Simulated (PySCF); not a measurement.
# C6H5F: runs on many settings

Aim: see how C6H5F (`C=C1C=C/C1=C/F`) answers to the choice of functional, basis, grid and SCF options.

Computed with PySCF 2.14.0, with density-fitted response routines of our own, on a single molecule in the gas phase. Atoms are numbered from 0 throughout.

1 further run of the same task is left out (for a known fault of the program). Runs told in other sessions of the task aren't counted.

## 1. The molecule as given

12 atoms, charge 0, multiplicity 1; geometry from: GFN2-xTB.

Bonds of the start (Å): C0–C1 1.32, C1–C2 1.47, C2–C3 1.35, C3–C4 1.47, C4–C5 1.32, C5–F6 1.35, C4–C1 1.50, C0–H7 1.08, C0–H8 1.08, C2–H9 1.07, C3–H10 1.07, C5–H11 1.08.

## 2. NMR shieldings: PBE0/pcSseg-1

What the job is given:

```
{"job": {"kind": "nmr", "xc": "PBE0", "basis": "pcSseg-1"}, "charge": 0, "multiplicity": 1}
C      1.624207    -0.151393     1.040538
C      0.490922    -0.402400     0.411417
C     -0.392447    -1.559958     0.185678
C     -1.262995    -0.834827    -0.550917
C     -0.475476     0.396611    -0.404547
C     -0.590908     1.645712    -0.819466
F      0.320355     2.589225    -0.517353
H      2.152104    -0.921228     1.577528
H      2.058707     0.833136     1.037135
H     -0.342620    -2.584999     0.498945
H     -2.183400    -1.046241    -1.060620
H     -1.397252     2.035675    -1.424366
```

Level: GIAO PBE0/pcSseg-1 NMR shielding, non-relativistic, gas phase.

Launch:

```bash
> OMP_NUM_THREADS=1 python probes_run.py task.json out
```

One launch serves the whole session: the jobs run in the order shown.

Standard output:

```text
coarse grid: 10704 points
cycle   1  E = -330.8701022610  dE =  1.221e+00  |g| = 4.764e-01  |ddm| = 3.511e+00
cycle   2  E = -330.8407665381  dE =  2.934e-02  |g| = 6.302e-01  |ddm| = 1.019e+00
cycle   3  E = -330.9161233037  dE = -7.536e-02  |g| = 9.182e-02  |ddm| = 5.870e-01
cycle   4  E = -330.9178430417  dE = -1.720e-03  |g| = 4.272e-02  |ddm| = 1.165e-01
cycle   5  E = -330.9182689238  dE = -4.259e-04  |g| = 1.349e-02  |ddm| = 4.681e-02
cycle   6  E = -330.9183101172  dE = -4.119e-05  |g| = 3.356e-03  |ddm| = 1.489e-02
cycle   7  E = -330.9183120803  dE = -1.963e-06  |g| = 1.765e-03  |ddm| = 4.017e-03
final grid: 105712 points
cycle   8  E = -330.9669965276  dE = -2.237e-05  |g| = 7.909e-03  |ddm| = 4.841e-02
cycle   9  E = -330.9669724928  dE =  2.403e-05  |g| = 1.286e-02  |ddm| = 2.004e-02
cycle  10  E = -330.9670115815  dE = -3.909e-05  |g| = 2.349e-03  |ddm| = 1.260e-02
cycle  11  E = -330.9670129348  dE = -1.353e-06  |g| = 3.519e-04  |ddm| = 2.036e-03
cycle  12  E = -330.9670129604  dE = -2.551e-08  |g| = 1.237e-04  |ddm| = 3.781e-04
cycle  13  E = -330.9670129631  dE = -2.696e-09  |g| = 2.986e-05  |ddm| = 1.065e-04
cycle  14  E = -330.9670129633  dE = -2.017e-10  |g| = 1.145e-05  |ddm| = 3.993e-05
converged SCF energy = -330.9670129633

GIAO shielding tensors (ppm)
atom      isotropic    diamagn.    paramagn.     s11        s22        s33       span
  0 C       79.934     255.272    -175.338     -5.605     77.086    168.321    173.926
  1 C       35.554     254.268    -218.714    -70.688     43.133    134.217    204.905
  2 C       37.158     250.744    -213.586    -62.404     28.718    145.160    207.565
  3 C       38.765     250.145    -211.380    -66.541     30.167    152.669    219.210
  4 C       54.178     256.960    -202.782    -31.572     60.561    133.544    165.116
  5 C       41.425     246.266    -204.842    -21.400     64.914     80.760    102.160
  6 F      317.413     473.799    -156.386    223.825    299.940    428.474    204.649
  7 H       26.510      29.238      -2.728     25.028     25.202     29.299      4.271
  8 H       26.321      30.816      -4.495     24.256     25.215     29.491      5.235
  9 H       24.907      31.923      -7.016     23.556     24.952     26.215      2.659
 10 H       24.778      31.767      -6.989     23.414     25.032     25.889      2.475
 11 H       24.899      29.040      -4.140     21.942     25.603     27.153      5.210
```

It took 31 s on 1 thread of Intel Xeon Platinum 8488C, shared host.

Shifts follow as δ = σ(reference) − σ, with reference shieldings (ppm) from runs at the same level and on the same kind of geometry: ¹H TMS 31.72, ¹³C TMS 186.9, ¹⁹F CFCl3 170.9. The references are single molecules in the gas phase, so shifts against H2O, NH3, PH3, H3PO4 or CFCl3 are not on the usual liquid scales and can be off by tens of ppm.

```csv
atoms,environment,σ (ppm),δ (ppm),δ scaled to CDCl3
C1,fully substituted alkene carbon,35.6,151.4,145.8
C2,alkene CH,37.2,149.8,144.3
C3,alkene CH,38.8,148.2,142.7
C5,alkene CH bonded to F,41.4,145.5,140.1
C4,fully substituted alkene carbon,54.2,132.7,127.6
C0,terminal =CH2 carbon,79.9,107.0,102.5
H10,hydrogen on an alkene CH,24.78,6.94,6.65
H11,hydrogen on an alkene CH bonded to F,24.90,6.82,6.53
H9,hydrogen on an alkene CH,24.91,6.81,6.53
H8,hydrogen on a terminal =CH2 carbon,26.32,5.40,5.19
H7,hydrogen on a terminal =CH2 carbon,26.51,5.21,5.01
F6,vinylic fluorine,317.4,-146.5,–
```

The scaled column applies a straight-line fit of computed shieldings to shifts measured in CDCl3; 19F shifts take a fit of their own (root-mean-square error 0.16 ppm for H, 1.9 ppm for C).

The run also stored atomic charges by several schemes (e):

```csv
atoms,Mulliken,IAO,Hirshfeld,ESP fit
C0,-0.01,-0.34,-0.11,-0.63
C1,-0.21,0.02,-0.01,0.34
C2,-0.05,-0.15,-0.04,-0.28
C3,-0.05,-0.14,-0.03,-0.17
C4,-0.18,-0.05,-0.04,-0.11
C5,0.31,0.12,0.03,-0.01
F6,-0.28,-0.27,-0.09,-0.15
```

Mayer bond orders: C0–C1 1.98, C1–C2 1.02, C2–C3 1.64, C3–C4 1.01, C4–C5 1.78, C5–F6 0.93, C4–C1 0.96.

Ring of atoms C1, C2, C3, C4: NICS(0) 3.8, NICS(1) -2.0, NICS(1)zz 3.9 ppm (means of both faces).

Orbitals, density, ELF and potential are computed afterwards from the orbital file.

Frontier orbitals at PBE0/pcSseg-1, with the share of their density that lies nearest to each atom:

```csv
orbital,energy (eV),lies on
HOMO,-6.72,"C2, C5 about 21 % each; C3, C4 about 16 % each; F6 7 %"
LUMO,-1.02,"C2, C3 about 26 % each; C0 10 %; H9, H10 about 7 % each"
```

ELF in a plane through or near 12 of the atoms.

Ten even steps from '0' (0.00) to '9' (1.00):
```
0000000000000000000000000000
0000000000000000000000000000
0000000000000000000000000000
0000000038982000046400000000
0000000189997100699950000000
0000000199998444999990000000
0000000049983684699970000000
0000000002452573166300000000
0000010001598327863000000000
0000699833513771242013200000
0001999974851992375599940000
0001999948174545831999980000
0000355445520002551899970000
0000000275573007999545400000
0000001684585009999500000000
0000000366652007999400000000
0000000012110000453000000000
0000000000000000000000000000
0000000000000000000000000000
0000000000000000000000000000
```
The map spans 10.8 Å across and 9.9 Å up, centred on the molecule. Atoms in the plane (x, y in Å): C0 (1.6, -1.1), C1 (0.8, -0.1), C2 (0.8, 1.4), C3 (-0.6, 1.5), C4 (-0.7, 0.1), C5 (-1.8, -0.8), F6 (-1.6, -2.1), H7 (2.7, -0.9), H8 (1.3, -2.1), H9 (1.6, 2.1), H10 (-1.3, 2.3), H11 (-2.8, -0.5).

On the surface of density 0.002 e/bohr³ the electrostatic potential runs from -0.81 V near F6 to 1.20 V near H11.

## 3. Excited states and response: PBE0/def2-SVPD

The job, as its differences from that of step 2:

```diff
@@ -1,2 +1,2 @@
-{"job": {"kind": "nmr", "xc": "PBE0", "basis": "pcSseg-1"}, "charge": 0, "multiplicity": 1}
+{"job": {"kind": "uv", "xc": "PBE0", "basis": "def2-SVPD", "nstates": 6, "ntriplets": 2}, "charge": 0, "multiplicity": 1}
 C      1.624207    -0.151393     1.040538
```

Level: TDDFT PBE0/def2-SVPD, vertical, gas phase, core orbitals frozen in the response.

Standard output:

```text
coarse grid: 10704 points
cycle   1  E = -330.6842065266  dE =  1.158e+00  |g| = 4.424e-01  |ddm| = 8.431e+00
cycle   2  E = -330.6552203104  dE =  2.899e-02  |g| = 5.886e-01  |ddm| = 2.000e+00
cycle   3  E = -330.7265389376  dE = -7.132e-02  |g| = 8.804e-02  |ddm| = 8.941e-01
cycle   4  E = -330.7281229571  dE = -1.584e-03  |g| = 4.218e-02  |ddm| = 2.370e-01
cycle   5  E = -330.7285511313  dE = -4.282e-04  |g| = 1.270e-02  |ddm| = 9.740e-02
cycle   6  E = -330.7285883542  dE = -3.722e-05  |g| = 3.473e-03  |ddm| = 2.752e-02
cycle   7  E = -330.7285906932  dE = -2.339e-06  |g| = 1.686e-03  |ddm| = 9.152e-03
final grid: 105712 points
cycle   8  E = -330.7770543181  dE = -1.934e-05  |g| = 7.632e-03  |ddm| = 1.684e-01
cycle   9  E = -330.7770307018  dE =  2.362e-05  |g| = 1.249e-02  |ddm| = 3.789e-02
cycle  10  E = -330.7770686629  dE = -3.796e-05  |g| = 2.221e-03  |ddm| = 2.284e-02
cycle  11  E = -330.7770699193  dE = -1.256e-06  |g| = 3.246e-04  |ddm| = 3.703e-03
cycle  12  E = -330.7770699422  dE = -2.286e-08  |g| = 1.029e-04  |ddm| = 6.708e-04
cycle  13  E = -330.7770699442  dE = -2.050e-09  |g| = 2.813e-05  |ddm| = 2.339e-04
cycle  14  E = -330.7770699444  dE = -1.766e-10  |g| = 1.177e-05  |ddm| = 8.256e-05
converged SCF energy = -330.7770699444

Static polarisability (au): isotropic 73.614, principal 42.958 84.625 93.258

Singlet excitations
state   eV       nm        f      main configurations
  1   4.7568    260.6   0.03612   H->L 0.71, H->L+1 0.14, H-1->L 0.12
  2   5.1164    242.3   0.04216   H-1->L 0.48, H->L+1 0.22, H->L 0.17
  3   6.2757    197.6   0.45481   H->L+1 0.62, H-1->L 0.28
  4   6.4617    191.9   0.54658   H-1->L+1 0.81, H-1->L 0.09
  5   6.5711    188.7   0.00465   H->L+2 0.91
  6   6.8312    181.5   0.00896   H->L+3 0.79, H->L+4 0.10

Triplet excitations (Tamm-Dancoff, eV): 3.0166 3.7027
```

Wall time 41 s (1 thread of Intel Xeon Platinum 8488C, shared host).

Frontier orbitals and where they lie:

```csv
orbital,eV,atoms
HOMO−3,-10.47,"C3 25 %, C4 20 %, C1 16 %"
HOMO−2,-9.70,"C1 19 %, C0 15 %, C4 15 %"
HOMO−1,-7.31,"C0 28 %, C1 24 %, C4 15 %"
HOMO,-6.76,"C2 22 %, C3 18 %, C5 17 %"
LUMO,-1.07,"C3 30 %, C2 26 %, C0 12 %"
LUMO+1,-0.34,"C5 20 %, C4 16 %, C0 16 %"
LUMO+2,0.98,"C5 24 %, C0 14 %, F6 9 %"
```

With each of the 6 states as a Gaussian band of 0.4 eV half-width at 1/e, the curve within the window shown has maxima at 250 nm (ε 2,600), 194 nm (ε 39,000) L/(mol cm). Beyond the last state computed it falls off for lack of states. The curve at chosen wavelengths:

| nm | ε (L/mol/cm) |
| --- | --- |
| 174 | 1767 |
| 179 | 7232 |
| 184 | 18677 |
| 189 | 32051 |
| 194 | 38634 |
| 199 | 34393 |
| 204 | 23595 |
| 209 | 12942 |
| 214 | 5912 |
| 219 | 2478 |
| 224 | 1317 |
| 229 | 1273 |
| 234 | 1660 |
| 238 | 2028 |
| 243 | 2395 |
| 248 | 2578 |
| 253 | 2564 |
| 258 | 2381 |
| 263 | 2077 |
| 268 | 1706 |
| 273 | 1322 |
| 278 | 967 |
| 283 | 671 |
| 288 | 442 |
| 293 | 277 |
| 298 | 167 |

Leading natural transition orbitals of singlet state 4: the hole lies on C0 32 %; C1 22 %; C3, C4 about 11 % each; the particle on C0, C1, C4 about 16 % each; C5 11 %; C3 9 %.

Leading natural transition orbitals of singlet state 1: the hole lies on C4, C5 about 29 % each; C2 17 %; F6 10 %; the particle on C0, C3 about 23 % each; C1 16 %; C2 12 %.

Ground-state properties from the same run:

```csv
property,computed
dipole moment (D),1.89
polarisability (Å³),10.91
HOMO–LUMO gap (eV),5.69
−ε(HOMO) (eV),6.76
```

## 4. TDDFT and polarisability: LDA/pcSseg-0

The job, as its differences from that of step 3:

```diff
@@ -1,2 +1,2 @@
-{"job": {"kind": "uv", "xc": "PBE0", "basis": "def2-SVPD", "nstates": 6, "ntriplets": 2}, "charge": 0, "multiplicity": 1}
+{"job": {"kind": "uv", "xc": "LDA", "basis": "pcSseg-0", "nstates": 25, "ntriplets": 2, "tda": true}, "charge": 0, "multiplicity": 1}
 C      1.624207    -0.151393     1.040538
```

With the program's defaults for keys left out, this is: TDA LDA/pcSseg-0, vertical, gas phase, core orbitals frozen in the response.

Standard output:

```text
coarse grid: 10704 points
cycle   1  E = -327.9361883032  dE =  9.203e-01  |g| = 4.680e-01  |ddm| = 4.042e+00
cycle   2  E = -327.8215497874  dE =  1.146e-01  |g| = 8.230e-01  |ddm| = 1.533e+00
cycle   3  E = -327.9748671853  dE = -1.533e-01  |g| = 2.204e-01  |ddm| = 1.055e+00
cycle   4  E = -327.9888874122  dE = -1.402e-02  |g| = 6.625e-02  |ddm| = 3.199e-01
cycle   5  E = -327.9898435254  dE = -9.561e-04  |g| = 2.575e-02  |ddm| = 9.108e-02
cycle   6  E = -327.9899814332  dE = -1.379e-04  |g| = 1.024e-02  |ddm| = 3.857e-02
cycle   7  E = -327.9900107942  dE = -2.936e-05  |g| = 1.876e-03  |ddm| = 1.247e-02
cycle   8  E = -327.9900115182  dE = -7.241e-07  |g| = 1.070e-03  |ddm| = 3.550e-03
final grid: 105712 points
cycle   9  E = -327.9067401296  dE = -2.439e-05  |g| = 4.237e-03  |ddm| = 2.551e-02
cycle  10  E = -327.9067257668  dE =  1.436e-05  |g| = 8.363e-03  |ddm| = 1.489e-02
cycle  11  E = -327.9067424997  dE = -1.673e-05  |g| = 2.822e-03  |ddm| = 1.172e-02
cycle  12  E = -327.9067448241  dE = -2.324e-06  |g| = 4.423e-04  |ddm| = 3.687e-03
cycle  13  E = -327.9067448684  dE = -4.427e-08  |g| = 1.500e-04  |ddm| = 5.750e-04
cycle  14  E = -327.9067448722  dE = -3.811e-09  |g| = 9.096e-05  |ddm| = 2.265e-04
cycle  15  E = -327.9067448744  dE = -2.139e-09  |g| = 2.253e-05  |ddm| = 1.109e-04
cycle  16  E = -327.9067448745  dE = -1.602e-10  |g| = 3.267e-06  |ddm| = 3.079e-05
converged SCF energy = -327.9067448745

Static polarisability (au): isotropic 59.600, principal 25.507 72.632 80.661

Singlet excitations
state   eV       nm        f      main configurations
  1   4.3047    288.0   0.00998   H->L 0.47, H->L+1 0.29, H-1->L 0.22
  2   4.8713    254.5   0.02774   H-1->L 0.35, H-1->L+1 0.33, H->L 0.24
  3   6.2735    197.6   0.00005   H-2->L 0.99
  4   6.9275    179.0   0.65154   H->L+1 0.52, H->L 0.14, H-1->L+1 0.08
  5   7.0301    176.4   0.00000   H-3->L 0.76, H-2->L+1 0.23
  6   7.1392    173.7   0.00043   H-2->L+1 0.75, H-3->L 0.23
  7   7.2729    170.5   0.73509   H-1->L+1 0.49, H-1->L 0.27
  8   7.3654    168.3   0.00000   H-4->L 0.91
  9   7.5160    165.0   0.00203   H->L+2 0.92
 10   7.8907    157.1   0.00012   H-3->L+1 0.78, H-1->L+2 0.20
 11   8.0017    154.9   0.00449   H-1->L+2 0.55, H-4->L+1 0.23, H-3->L+1 0.15
 12   8.1012    153.0   0.00002   H-4->L+1 0.70, H-1->L+2 0.20
 13   8.1985    151.2   0.00023   H->L+3 0.88
 14   8.3160    149.1   0.20413   H-5->L 0.56, H->L+6 0.24
 15   8.3270    148.9   0.00041   H-6->L 0.42, H->L+4 0.37, H->L+5 0.09
 16   8.3801    148.0   0.00002   H-6->L 0.47, H->L+4 0.45
 17   8.5162    145.6   0.00448   H->L+5 0.81, H->L+4 0.10
 18   8.7111    142.3   0.00002   H-1->L+3 0.93
 19   8.7452    141.8   0.05450   H-5->L+1 0.60, H-1->L+6 0.15, H->L+6 0.14
 20   8.8189    140.6   0.00020   H-1->L+4 0.95
 21   9.0485    137.0   0.00044   H->L+7 0.54, H-6->L+1 0.28, H->L+8 0.09
 22   9.0810    136.5   0.00013   H-1->L+5 0.68, H->L+7 0.17, H-6->L+1 0.10
 23   9.1469    135.5   0.00074   H-6->L+1 0.49, H-1->L+5 0.21, H->L+7 0.21
 24   9.1594    135.4   0.01349   H-7->L 0.71, H-1->L+6 0.11
 25   9.2695    133.8   0.00089   H->L+8 0.77

Triplet excitations (Tamm-Dancoff, eV): 3.3212 3.8881
```

It took 6.8 s on 1 thread of Intel Xeon Platinum 8488C, shared host.

In short: HOMO -5.84 eV, LUMO -2.06 eV; lowest singlet 4.30 eV.

## 5. Indirect couplings: mPW1PW91/3-21G

The job, as its differences from that of step 4:

```diff
@@ -1,2 +1,2 @@
-{"job": {"kind": "uv", "xc": "LDA", "basis": "pcSseg-0", "nstates": 25, "ntriplets": 2, "tda": true}, "charge": 0, "multiplicity": 1}
+{"job": {"kind": "j", "xc": "mPW1PW91", "basis": "3-21G", "scf": {"guess": "huckel", "aux": "def2-qzvpp-jkfit"}}, "charge": 0, "multiplicity": 1}
 C      1.624207    -0.151393     1.040538
```

Method: mPW1PW91/3-21G indirect spin-spin coupling, non-relativistic, gas phase.

Standard output:

```text
final grid: 105712 points
cycle   1  E = -320.9765997807  dE =  5.676e+00  |g| = 4.906e+00  |ddm| = 5.891e+00
cycle   2  E = -280.9024141266  dE =  4.007e+01  |g| = 9.494e+00  |ddm| = 3.454e+01
cycle   3  E = -327.5228461749  dE = -4.662e+01  |g| = 2.896e+00  |ddm| = 3.489e+01
cycle   4  E = -327.9726826297  dE = -4.498e-01  |g| = 2.084e+00  |ddm| = 5.030e+00
cycle   5  E = -329.3925236684  dE = -1.420e+00  |g| = 5.143e-01  |ddm| = 3.408e+00
cycle   6  E = -329.4472913793  dE = -5.477e-02  |g| = 2.838e-01  |ddm| = 8.626e-01
cycle   7  E = -329.4664113975  dE = -1.912e-02  |g| = 9.862e-02  |ddm| = 4.291e-01
cycle   8  E = -329.4686566242  dE = -2.245e-03  |g| = 4.537e-02  |ddm| = 1.421e-01
cycle   9  E = -329.4691912364  dE = -5.346e-04  |g| = 5.267e-03  |ddm| = 6.027e-02
cycle  10  E = -329.4691976336  dE = -6.397e-06  |g| = 2.943e-03  |ddm| = 9.136e-03
cycle  11  E = -329.4692001005  dE = -2.467e-06  |g| = 5.333e-04  |ddm| = 4.233e-03
cycle  12  E = -329.4692001904  dE = -8.986e-08  |g| = 2.307e-04  |ddm| = 9.891e-04
cycle  13  E = -329.4692002041  dE = -1.371e-08  |g| = 5.203e-05  |ddm| = 3.088e-04
cycle  14  E = -329.4692002046  dE = -4.411e-10  |g| = 3.907e-05  |ddm| = 1.080e-04
cycle  15  E = -329.4692002049  dE = -3.544e-10  |g| = 5.927e-06  |ddm| = 4.948e-05
converged SCF energy = -329.4692002049

Indirect spin-spin couplings (Hz)
  i      j    bonds     total        FC       PSO       DSO        SD
  0 C    1 C    1     64.717    70.775    -6.270     0.212         -
  0 C    2 C    2     -8.511    -8.399    -0.052    -0.060         -
  0 C    3 C    3     12.951    12.720     0.341    -0.110         -
  0 C    4 C    2     -6.053    -5.989    -0.034    -0.030         -
  0 C    5 C    3      1.745     1.858    -0.081    -0.033         -
  0 C    6 F    4      5.445     2.385     0.707     0.035     2.319
  0 C    7 H    1    119.775   118.582     0.472     0.720         -
  0 C    8 H    1    122.741   121.573     0.416     0.752         -
  0 C    9 H    3      1.480     1.751    -0.033    -0.238         -
  0 C   10 H    4     -0.676    -0.383     0.164    -0.456         -
  0 C   11 H    4     -1.410    -1.133     0.093    -0.371         -
  1 C    2 C    1     49.665    50.746    -1.342     0.261         -
  1 C    3 C    2    -12.762   -12.809     0.002     0.045         -
  1 C    4 C    1     44.189    44.334    -0.459     0.314         -
  1 C    5 C    2     -7.109    -6.998    -0.097    -0.013         -
  1 C    6 F    3     -6.382    -4.758     0.078     0.036    -1.738
  1 C    7 H    2     -8.390    -6.763    -1.264    -0.363         -
  1 C    8 H    2     -9.461    -7.844    -1.288    -0.329         -
  1 C    9 H    2     -2.023    -1.523    -0.146    -0.354         -
  1 C   10 H    3     12.097    12.654     0.009    -0.566         -
  1 C   11 H    3      7.051     7.383     0.079    -0.411         -
  2 C    3 C    1     68.951    75.270    -6.524     0.205         -
  2 C    4 C    2    -10.049   -10.093    -0.006     0.050         -
  2 C    5 C    3     13.857    13.282     0.666    -0.091         -
  2 C    6 F    4     20.455    11.757    -0.877    -0.277     9.852
  2 C    7 H    3      8.862     8.996    -0.075    -0.058         -
  2 C    8 H    3     11.964    12.357     0.062    -0.455         -
  2 C    9 H    1    122.282   121.416    -0.024     0.890         -
  2 C   10 H    2     -7.749    -6.161    -0.995    -0.593         -
  2 C   11 H    4     -4.374    -4.242     0.235    -0.368         -
  3 C    4 C    1     49.376    50.492    -1.390     0.273         -
  3 C    5 C    2     -5.173    -5.127    -0.023    -0.023         -
  3 C    6 F    3    -11.119    -6.050    -0.453    -0.297    -4.319
  3 C    7 H    4     -4.810    -4.620     0.188    -0.378         -
  3 C    8 H    4     -4.887    -4.687     0.177    -0.378         -
  3 C    9 H    2     -7.677    -6.078    -1.009    -0.590         -
  3 C   10 H    1    121.934   121.058    -0.022     0.898         -
  3 C   11 H    3      5.367     5.451    -0.046    -0.038         -
  4 C    5 C    1     72.763    78.270    -5.804     0.297         -
  4 C    6 F    2     24.990    32.139   -18.403    -0.074    11.328
  4 C    7 H    3     10.589    10.901     0.086    -0.398         -
  4 C    8 H    3      7.748     7.814    -0.092     0.026         -
  4 C    9 H    3     13.330    13.840     0.045    -0.555         -
  4 C   10 H    2     -1.957    -1.482    -0.146    -0.329         -
  4 C   11 H    2      1.671     2.831    -0.827    -0.332         -
  5 C    6 F    1   -274.978  -262.652    -6.985     0.996    -6.337
  5 C    7 H    4     -1.726    -1.470     0.076    -0.333         -
  5 C    8 H    4     -1.236    -1.108    -0.132     0.004         -
  5 C    9 H    4      0.170     0.289     0.287    -0.406         -
  5 C   10 H    3      1.042     1.195    -0.036    -0.117         -
  5 C   11 H    1    144.918   143.820    -0.028     1.126         -
  6 F    7 H    5     -1.888    -1.333     0.445    -0.892    -0.107
  6 F    8 H    5     -1.497    -1.425    -1.126     1.054    -0.000
  6 F    9 H    5     -6.211    -4.703     0.121    -1.156    -0.474
  6 F   10 H    4      1.276     2.362     0.076    -1.167     0.006
  6 F   11 H    2     50.692    50.424     3.403    -1.278    -1.858
  7 H    8 H    2     -7.750    -6.063     1.582    -3.269         -
  7 H    9 H    4     -0.814    -0.797    -0.089     0.072         -
  7 H   10 H    5      0.614     1.561     0.498    -1.446         -
  8 H    9 H    4     -2.449    -1.295     0.539    -1.692         -
  8 H   10 H    5      0.765     1.734     0.521    -1.490         -
  9 H   10 H    3      2.804     4.009     0.391    -1.596         -
  9 H   11 H    5      0.813     1.700     0.519    -1.406         -
 10 H   11 H    4     -0.621    -0.738    -0.071     0.188         -
```

Wall time 13 s (1 thread of Intel Xeon Platinum 8488C, shared host).

This basis has no tight s functions, so the Fermi-contact terms are rough.

Beyond four bonds or across contacts, the largest of 1 Hz or more: F6–H9 -6.2 Hz, F6–H7 -1.9 Hz, F6–H8 -1.5 Hz.

A choice of the couplings up to four bonds, sorted by the number of bonds; isotopes 13C, 19F, 1H:

```csv
pair,bonds,J (Hz),Fermi contact (Hz),dihedral (°)
C5–F6,1,-275.0,-262.7,–
C5–H11,1,144.9,143.8,–
C0–H8,1,122.7,121.6,–
C2–H9,1,122.3,121.4,–
C3–H10,1,121.9,121.1,–
C0–H7,1,119.8,118.6,–
C4–C5,1,72.8,78.3,–
C2–C3,1,69.0,75.3,–
C0–C1,1,64.7,70.8,–
F6–H11,2,50.7,50.4,–
C4–F6,2,25.0,32.1,–
C1–C3,2,-12.8,-12.8,–
C2–C4,2,-10.0,-10.1,–
C1–H8,2,-9.5,-7.8,–
C0–C2,2,-8.5,-8.4,–
C1–H7,2,-8.4,-6.8,–
H7–H8,2,-7.8,-6.1,–
C2–H10,2,-7.7,-6.2,–
C2–C5,3,13.9,13.3,–
C4–H9,3,13.3,13.8,–
C0–C3,3,13.0,12.7,–
C1–H10,3,12.1,12.7,–
C2–H8,3,12.0,12.4,180
C3–F6,3,-11.1,-6.0,180
C4–H7,3,10.6,10.9,-180
C2–H7,3,8.9,9.0,0
C4–H8,3,7.7,7.8,0
C2–F6,4,20.5,11.8,–
C0–F6,4,5.4,2.4,–
C3–H8,4,-4.9,-4.7,–
C3–H7,4,-4.8,-4.6,–
C2–H11,4,-4.4,-4.2,–
H8–H9,4,-2.4,-1.3,–
C5–H7,4,-1.7,-1.5,–
C0–H11,4,-1.4,-1.1,–
F6–H10,4,1.3,2.4,–
```

The spin-dipole term was solved for some atoms only; pairs without it lack that part.

Joined with the shifts from before (PBE0/pcSseg-1, scaled to CDCl3), the couplings predict the line list below for 400 MHz.

¹H NMR δ 6.65 (dd, J = 2.8, 1.3 Hz, 1H), 6.53 (d, J = 50.7 Hz, 1H), 6.53 (dt, J = 6.2, 2.6 Hz, 1H), 5.19 (ddd, J = 7.8, 2.4, 1.5 Hz, 1H), 5.01 (dd, J = 7.8, 1.9 Hz, 1H).

(Continued in part 2 of 2.)
